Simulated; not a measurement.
# TlBi (wurtzite type): Wannier functions and tight-binding models, part 2 of 2

Where do the localised orbitals of TlBi (wurtzite type) sit, how far are they spread, and how do the settings change that? The runs, in order: PBE, anion s p, 6×6×4; PBE, cation s and anion p, disentangled, 6×6×2 (level, trial orbitals, Wannier mesh).

Plane waves, PAW; no spin-orbit coupling unless a run is so named. The steps go on from the part before.

## 3. PBE, cation s and anion p, disentangled, 6×6×2

input.yaml reads:

```yaml
crystal:
  lattice:
    - [4.8943821545, 0.0, 0.0]
    - [-2.4471910773, 4.2386592816, 0.0]
    - [0.0, 0.0, 7.9527334333]
  atoms:
    - { symbol: Tl, position: [0.3333333333, 0.6666666667, -0.0015499564] }
    - { symbol: Tl, position: [0.6666666667, 0.3333333333, 0.4984500436] }
    - { symbol: Bi, position: [0.3333333333, 0.6666666667, 0.3765499564] }
    - { symbol: Bi, position: [0.6666666667, 0.3333333333, 0.8765499564] }
kpoints:
  mp_grid: { grid: [6, 6, 4] }
  band_path:
    path:
      - [[0.0, 0.0, 0.0], [0.5, 4.065648249402e-17, -4.6298838661e-35], [0.3333333333333, 0.3333333333333, -4.185125645301e-35], [0.0, 0.0, 0.0], [-1.262791617596e-64, -3.619170859493e-53, 0.5], [0.5, 4.065648249402e-17, 0.5], [0.3333333333333, 0.3333333333333, 0.5], [-1.262791617596e-64, -3.619170859493e-53, 0.5]]
      - [[0.5, 4.065648249402e-17, 0.5], [0.5, 4.065648249402e-17, -4.6298838661e-35]]
      - [[0.3333333333333, 0.3333333333333, 0.5], [0.3333333333333, 0.3333333333333, -4.185125645301e-35]]
    npoints: 10
hamiltonian:
  xc: pbe
scf:
  occupations: { method: fermi_dirac, width: 0.02 }
  n_extra_bands: 8
output:
  forces: false
  stress: false
  eigenvalues: true
  wannier:
    kmesh: [6, 6, 2]
    projections: [{ species: Tl, l: s, shell: 6 }, { species: Bi, l: p, shell: 6 }]
    minimise: true
    write_hr: true
    conv_tol: 1.0e-08
    max_iter: 3000
    disentanglement: { window: [-3.06, 18.94], frozen_window: [-0.06, 7.74] }
```

The run is started by

```console
$ dft run input.yaml --threads 4 --pin off --max-ram 3686MiB --backend cpu --events-out ev --progress --plain --runs-dir out
```

The program printed:

```text
Warning: RAYON_NUM_THREADS=4 ignored (pool sized by the plan → 4); use --threads N
scf.n_extra_bands = 8 over 28 filled bands (N_el = 56.0): the run solves 36 bands
Engine: dft, aarch64-unknown-linux-gnu
Pseudopotentials: kind: paw
Pseudopotential: Tl, paw, valence charge 13, recommended cutoff 420 eV (normal), Tl.paw
Pseudopotential: Bi, paw, valence charge 15, recommended cutoff 420 eV (normal), Bi.paw
Functional definition: PBE
  parameter kappa = 0.804
  parameter beta = 0.06672455060314922
  exchange = pbe_x(kappa = kappa, mu = beta*pi^2/3)
  correlation = pbe_c(beta = beta)
Crystal: 4 atoms, lattice volume = 164.984 Å³
Basis set: ecut = 420 eV, 3273 PW (Γ)
Bands: 36, of which v1, the nominal top of the filled ones, is band 28 counted from 1 (27 counted from 0)
Symmetry: 12 space group operations
Space group: P63mc (ITA 186), of the structure as read, at distance tolerance 5.5e-5 Å
k-points: 21 of 144 (time reversal used)
Non-local potential: Tl, projectors of the file, l = 0: 2, l = 1: 2, l = 2: 2, l = 3: 1
Non-local potential: Bi, projectors of the file, l = 0: 2, l = 1: 2, l = 2: 2, l = 3: 2
PAW form: soft (Blöchl's): semilocal exchange-correlation on the pseudo side does not see the compensation charge
PAW one-centre angular grid: Tl, 590 points (default); XC on 64 Gauss nodes
PAW one-centre angular grid: Bi, 590 points (default); XC on 64 Gauss nodes
Initial density: superposition of atomic densities (neutral atoms: chi_scale 0, normalization atom), corrected by the library's trained network
Initial wavefunctions: pseudopotential atomic-orbital guess
Functional: x = pbe(κ = 0.804, μ = 0.2195149727645171), c = pbe(β = 0.06672455060314922)
SCF iter   1: F=—  HF=-47680.506833 eV  |F-HF|=—  |Δ(HF+E_count)|=         —  Δρ=1.77e-3  dr2=7.20e-3  ethr=1.77e-3  ⟨swp⟩=6.3  Hψ=3471  notcnv=0
preconditioner: auto → LDOS  [insulator: Δε(μ)=0.102 eV  Ē_g=17.055 eV  σ=0.020 eV  W_gap=0.71  n_scr=34 (ndim 8)  ℏωp=21.6 eV  f_vac=0.135  D(μ)=0.62/eV (n_scr^D=2)  ε∞_Penn≈2.6  β→1.0]
SCF iter   2: F=—  HF=-47680.506350 eV  |F-HF|=—  |Δ(HF+E_count)|=   4.83e-4  Δρ=9.85e-4  dr2=2.91e-3  ethr=1.29e-5  ⟨swp⟩=2.2  Hψ=1558  notcnv=0  defer=52
SCF iter   3: F=—  HF=-47680.505346 eV  |F-HF|=—  |Δ(HF+E_count)|=   1.00e-3  Δρ=3.35e-4  dr2=2.79e-4  ethr=5.20e-6  ⟨swp⟩=2.0  Hψ=1324  notcnv=0  defer=52
SCF iter   4: F=—  HF=-47680.505255 eV  |F-HF|=—  |Δ(HF+E_count)|=   9.07e-5  Δρ=4.93e-5  dr2=6.16e-6  ethr=4.98e-7  ⟨swp⟩=2.0  Hψ=1072  notcnv=0  defer=52
SCF iter   5: F=—  HF=-47680.505261 eV  |F-HF|=—  |Δ(HF+E_count)|=   5.93e-6  Δρ=1.56e-5  dr2=4.90e-7  ethr=1.10e-8  ⟨swp⟩=2.0  Hψ=1092  notcnv=0  defer=52
SCF iter   6: F=-47680.505261 eV  HF=-47680.505261 eV  |F-HF|=4.71e-9  |Δ(HF+E_count)|=   1.45e-8  Δρ=3.01e-6  dr2=9.36e-9  ethr=1.79e-10  ⟨swp⟩=8.1  Hψ=2903  notcnv=0
SCF 1 converged in 6 iterations: F = -47680.505261 eV  dr2 = 9.36e-9
NSCF: frozen V_eff on 93 k-points
NSCF: frozen V_eff on 17 k-points
the Wannier pass solved 17 of the 72 points of its mesh, and has the states at the others by symmetry: states obtained by the crystal's operations at points that were solved too leave a residual of 2.69e-13 eV (read by the count's bands and the next), within 6.67e-6 eV
NSCF: frozen V_eff on 17 k-points
the Wannier pass solved 17 of the 72 points of its mesh, and has the states at the others by symmetry: states obtained by the crystal's operations at points that were solved too leave a residual of 3.43e-13 eV (read by the count's bands and the next), within 6.67e-6 eV
NSCF: frozen V_eff on 17 k-points
the Wannier pass solved 17 of the 72 points of its mesh, and has the states at the others by symmetry: states obtained by the crystal's operations at points that were solved too leave a residual of 3.45e-13 eV (read by the count's bands and the next), within 6.67e-6 eV
SCF converged after 6 iterations
Free energy (F): -47680.505261 eV
Harris-Foulkes:  -47680.505261 eV  (|F-HF|=4.71e-9)
Internal energy: -47680.504463 eV  (E = F + TS)
E sigma→0 (E₀):  -47680.504862 eV
Entropy (-TS):   -0.000798 eV (-0.199 meV/atom)
Fermi energy:    6.739281 eV
--- Per-component energies (eV) ---
  E_band       = -380.715986
  E_kinetic    = 1275.650043
  E_local      = -6042.895770  (includes V_loc(G=0)·N_el)
  E_nonlocal   = 1752.057772
  E_hartree    = 2164.540758
  E_xc         = -759.973657
  E_vxc        = -568.143459  (∫ρ·V_xc dr)
  E_paw        = -41660.712070  (= ΣΔE_a)
  E_vpaw       = -1126.466343  (= ΣTr[D̂ρ^β])
  E_aug_tail   = -0.000815  (compensation charges beyond the density's cutoff)
  E_ewald      = -4409.170724
  E_smearing   = -0.000798  (= −TS)
  E_closure    = -0.000000  (closes the sum)
  Σ components = -47680.505261   (vs F -47680.505261, Δ=0.00e0)
--- Band table (eV; the first three rows and the last of 21) ---
  k-point 0: bands = ["-15.7872", "-15.7872", "-15.7869", "-15.7869", "-15.7836", "-15.7824", "-15.7652", "-15.7652", "-15.7621", "-15.7621", "-5.2322", "-4.8291", "-4.8083", "-4.8083", "-4.7886", "-4.7868", "-4.7868", "-4.7000", "-4.7000", "-4.6888", "-4.6888", "-3.4635", "0.6618", "3.4202", "5.8971", "5.9466", "5.9466", "6.9399", "6.9493", "6.9493", "9.6451", "9.6451", "9.9303", "11.0791", "11.0791", "11.2965"]
  k-point 1: bands = ["-15.7871", "-15.7871", "-15.7870", "-15.7870", "-15.7834", "-15.7825", "-15.7647", "-15.7647", "-15.7625", "-15.7625", "-5.2067", "-5.0053", "-4.8057", "-4.8057", "-4.7905", "-4.7905", "-4.6979", "-4.6979", "-4.6899", "-4.6899", "-4.5119", "-3.6742", "1.0489", "2.9355", "6.0635", "6.0635", "6.0749", "6.7587", "6.7587", "6.9769", "9.7775", "9.8508", "9.8508", "10.8286", "10.8286", "11.9229"]
  k-point 2: bands = ["-15.7870", "-15.7870", "-15.7870", "-15.7870", "-15.7830", "-15.7830", "-15.7636", "-15.7636", "-15.7636", "-15.7636", "-5.1316", "-5.1316", "-4.7986", "-4.7986", "-4.7986", "-4.7986", "-4.6935", "-4.6935", "-4.6935", "-4.6935", "-4.1062", "-4.1062", "1.9548", "1.9548", "6.3774", "6.3774", "6.3774", "6.3774", "6.5547", "6.5547", "10.3200", "10.3200", "10.3200", "10.3200", "10.7161", "10.7161"]
  k-point 20: bands = ["-15.7881", "-15.7881", "-15.7869", "-15.7869", "-15.7806", "-15.7806", "-15.7630", "-15.7630", "-15.7630", "-15.7630", "-5.2498", "-5.2498", "-4.7606", "-4.7606", "-4.7605", "-4.7605", "-4.7015", "-4.7015", "-4.7007", "-4.7007", "-3.1760", "-3.1760", "0.2821", "0.2821", "4.2508", "4.2508", "5.6378", "5.6378", "7.6518", "7.6518", "11.0020", "11.0020", "11.0524", "11.0524", "11.8988", "11.8988"]
Wannier search: line search 1 of at most 3000: gauge-dependent spread (as the search counts it) 4.9833107 Å², largest recent change 5.4e-1 Å² and fall left 2.4e-3 Å² against conv_tol 1.0e-8 Å², 0 stops escaped
```

Wall time 33 s (4 threads of Arm Neoverse N1, shared host); peak memory 0.59 GiB.

The windows are typed on the program's own energy scale, on which the last band filled by count tops at 6.94 eV (the bands overlap, so it is not filled everywhere).

The head of wannier.spreads.toml:

```toml
omega_i_ang2 = 33.05658086849684
omega_d_ang2 = 0.39058872927117677
omega_od_ang2 = 4.5816331823799
omega_total_ang2 = 38.02880278014791
least_projectability = 0.4944124542444479
b_vectors_match_mmn = true
n_iter = 30
converged = true
rejected_fitted_steps = 0
dis_converged = true
dis_n_iter = 47
dis_n_moved = 0
dis_level_miss = 0.012800702447957564
```

The functions (centres in Å, on-site energies from the highest level of the last filled band):

```csv
n,x,y,z,spread (Å²),on-site (eV),nearest atoms,distance (Å)
1,0.001,2.825,-0.064,4.318,-3.677,Tl1,0.05
2,2.446,1.414,3.913,4.318,-3.677,Tl2,0.05
3,0.024,2.812,2.697,4.712,-1.664,Bi3,0.30
4,-0.116,2.666,3.112,4.992,-1.639,Bi3,0.23
5,0.080,3.006,3.112,4.992,-1.639,Bi3,0.23
6,2.423,1.427,6.673,4.712,-1.664,Bi4,0.30
7,2.563,1.572,7.089,4.992,-1.639,Bi4,0.23
8,2.367,1.232,7.089,4.992,-1.639,Bi4,0.23
```

The largest hoppings ⟨m, 0|H|n, R⟩, one of each Hermitian pair (signs follow the phases of the functions):

| m | n | R | distance (Å) | t (eV) |
| --- | --- | --- | --- | --- |
| 2 | 4 | 1 0 0 | 2.77 | 1.552 |
| 5 | 2 | 0 1 0 | 2.77 | -1.552 |
| 1 | 3 | 0 0 0 | 2.76 | 1.523 |
| 2 | 6 | 0 0 0 | 2.76 | 1.523 |
| 2 | 5 | 0 0 0 | 2.96 | 1.060 |
| 2 | 4 | 0 0 0 | 2.96 | -1.060 |
| 2 | 3 | 0 0 0 | 3.05 | -0.717 |
| 3 | 2 | 0 1 0 | 3.09 | -0.447 |
| 2 | 3 | 1 0 0 | 3.09 | -0.447 |
| 4 | 2 | 0 1 0 | 3.09 | -0.365 |
| 2 | 5 | 1 0 0 | 3.09 | 0.365 |
| 7 | 7 | 1 0 0 | 4.89 | 0.274 |
| 5 | 5 | 0 1 0 | 4.89 | 0.274 |
| 4 | 4 | 1 0 0 | 4.89 | 0.274 |

Interpolated bands at the corners of the path, eV from the highest level of the last filled band:

```
point     e1     e2     e3     e4     e5     e6     e7     e8
    Γ  -6.28  -3.52  -1.04  -0.99  -0.99   0.00   0.01   0.01
    M  -6.76  -6.11  -2.97  -2.09  -1.64  -0.97   0.48   0.61
    K  -6.53  -6.53  -3.20  -2.18  -2.18  -1.99   2.36   2.36
    Γ  -6.28  -3.52  -1.04  -0.99  -0.99   0.00   0.01   0.01
    A  -4.99  -4.99  -0.56  -0.56  -0.56  -0.56  -0.39  -0.39
    L  -6.54  -6.54  -1.73  -1.73  -1.61  -1.61   0.21   0.21
    H  -6.66  -6.66  -2.69  -2.69  -1.30  -1.30   0.71   0.71
    A  -4.99  -4.99  -0.56  -0.56  -0.56  -0.56  -0.39  -0.39
    L  -6.54  -6.54  -1.73  -1.73  -1.61  -1.61   0.21   0.21
    M  -6.76  -6.11  -2.97  -2.09  -1.64  -0.97   0.48   0.61
    H  -6.66  -6.66  -2.69  -2.69  -1.30  -1.30   0.71   0.71
    K  -6.53  -6.53  -3.20  -2.18  -2.18  -1.99   2.36   2.36
```

Along the path each interpolated band stays within 0.03, 0.03, 0.01, 0.01, 0.05, 0.02, 0.17, 0.18 eV of the nearest computed level, from the lowest band up; bands outside the frozen window needn't match, and between the mesh's points a coarse mesh lets the others stray too.

## 4. Comparison

| run | functions | total spread (Å²) | invariant part (Å²) | mean spread (Å²) | largest miss of a band (eV) | time |
| --- | --- | --- | --- | --- | --- | --- |
| PBE, anion s p, 6×6×4 | 8 | 47.546 | 42.883 | 5.943 | 0.15 | 26 s |
| PBE, cation s and anion p, disentangled, 6×6×2 | 8 | 38.029 | 33.057 | 4.754 | 0.18 | 33 s |

## 5. What came out

This closing draws on all 2 parts.

| quantity | value |
| --- | --- |
| total spread, PBE, anion s p, 6×6×4 | 47.55 Å² over 8 functions |
| total spread, PBE, cation s and anion p, disentangled, 6×6×2 | 38.03 Å² over 8 functions |
| centres of the first set | 0.90 to 0.96 Å from the nearest atom |

In words: With PBE, anion s p, 6×6×4 the 8 functions move off the atoms, with a mean spread of 5.94 Å²; 90 % of the total is gauge invariant. The disentangled models miss some band by up to 0.2 eV, which may lie outside their frozen windows.
